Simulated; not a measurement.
# B3W: one candidate structure

Aim: relax B3W from this start, BiF3 (D0_3) type (Fm-3m, No. 225), and see where it ends.

Method: DFT r2SCAN, scalar-relativistic, plane waves, PAW.

**1. The system as given**

It takes space group Fm-3m (No. 225, cubic). Conventional cell: a = 5.451 Å, b = 5.451 Å, c = 5.451 Å, α = 90.00°, β = 90.00°, γ = 90.00°. B (site symmetry m-3m) is surrounded by 8 B at 2.36 Å. B (site symmetry -43m) is surrounded by 4 B at 2.36 Å and 4 W at 2.36 Å. W (site symmetry m-3m) has 8 B at 2.36 Å as nearest neighbours.

As a file:

```cif
data_structure
_symmetry_space_group_name_H-M 'P 1'
_symmetry_Int_Tables_number 1
_cell_length_a 3.8542
_cell_length_b 3.8542
_cell_length_c 3.8542
_cell_angle_alpha 60.000
_cell_angle_beta 60.000
_cell_angle_gamma 60.000
_cell_volume 40.48
loop_
_atom_site_label
_atom_site_type_symbol
_atom_site_fract_x
_atom_site_fract_y
_atom_site_fract_z
_atom_site_occupancy
B1 B 0.50000 0.50000 0.50000 1
B2 B 0.25000 0.25000 0.25000 1
B3 B 0.75000 0.75000 0.75000 1
W1 W 0.00000 0.00000 0.00000 1
```

(A quick probe on a coarse mesh, which set the mesh and smearing, is not shown.)

**3. Coarse relaxation**

input.yaml reads:

```yaml
crystal:
  lattice:
    - [0.0, 2.7253419737, 2.7253419737]
    - [2.7253419737, 0.0, 2.7253419737]
    - [2.7253419737, 2.7253419737, 0.0]
  atoms:
    - { symbol: B, position: [0.5, 0.5, 0.5] }
    - { symbol: B, position: [0.25, 0.25, 0.25] }
    - { symbol: B, position: [0.75, 0.75, 0.75] }
    - { symbol: W, position: [0.0, 0.0, 0.0] }
basis:
  ecutwfc: 500
kpoints:
  mp_grid: { grid: [6, 6, 6] }
hamiltonian:
  xc: r2scan
scf:
  occupations: { method: gaussian, width: 0.1 }
  lower_state_search: "off"
output:
  forces: true
  stress: true
  eigenvalues: true
relax:
  adjacent_minimum: "off"
  f_tol: 0.04
  max_steps: 70
  cell: { stress_tol: 0.4 }
```

Started as:

```sh
> dft run input.yaml --threads 1 --pin off --max-ram 2560MiB --backend cpu --events-out ev --progress --plain --runs-dir out
```

The session goes on with these runs: full relaxation.

**Question.** What will these runs give?

**Answer**, as computed:

Formation energies count from the elements, computed with the same settings in runs not shown here.

```
                          quantity                                                                      value
               cell (conventional)  a = 5.230 Å, b = 5.230 Å, c = 5.230 Å, α = 90.00°, β = 90.00°, γ = 90.00°
                       space group                                                            Fm-3m (No. 225)
                            volume                                                               8.94 Å³/atom
                   gap on the mesh                                                               none (metal)
formation energy from the elements                                                             +1.525 eV/atom
```

What this shows: The space group stayed Fm-3m, and from the first guess the volume went from 10.12 to 8.94 Å³/atom. The formation energy of +1.53 eV/atom is positive, so the elements lie lower than this structure; another structure of the compound can lie lower. The runs treat W without spin-orbit coupling.

Wall-clock times with 4 atoms in the input: r2SCAN single point, 2.1 s; r2SCAN cell relaxation (2 runs), 9.8 to 27 s each. They ran on one thread of Arm Neoverse V2. The times give a sense of scale, and aren't a controlled comparison. The hosts were shared with other jobs. The program was a development build.
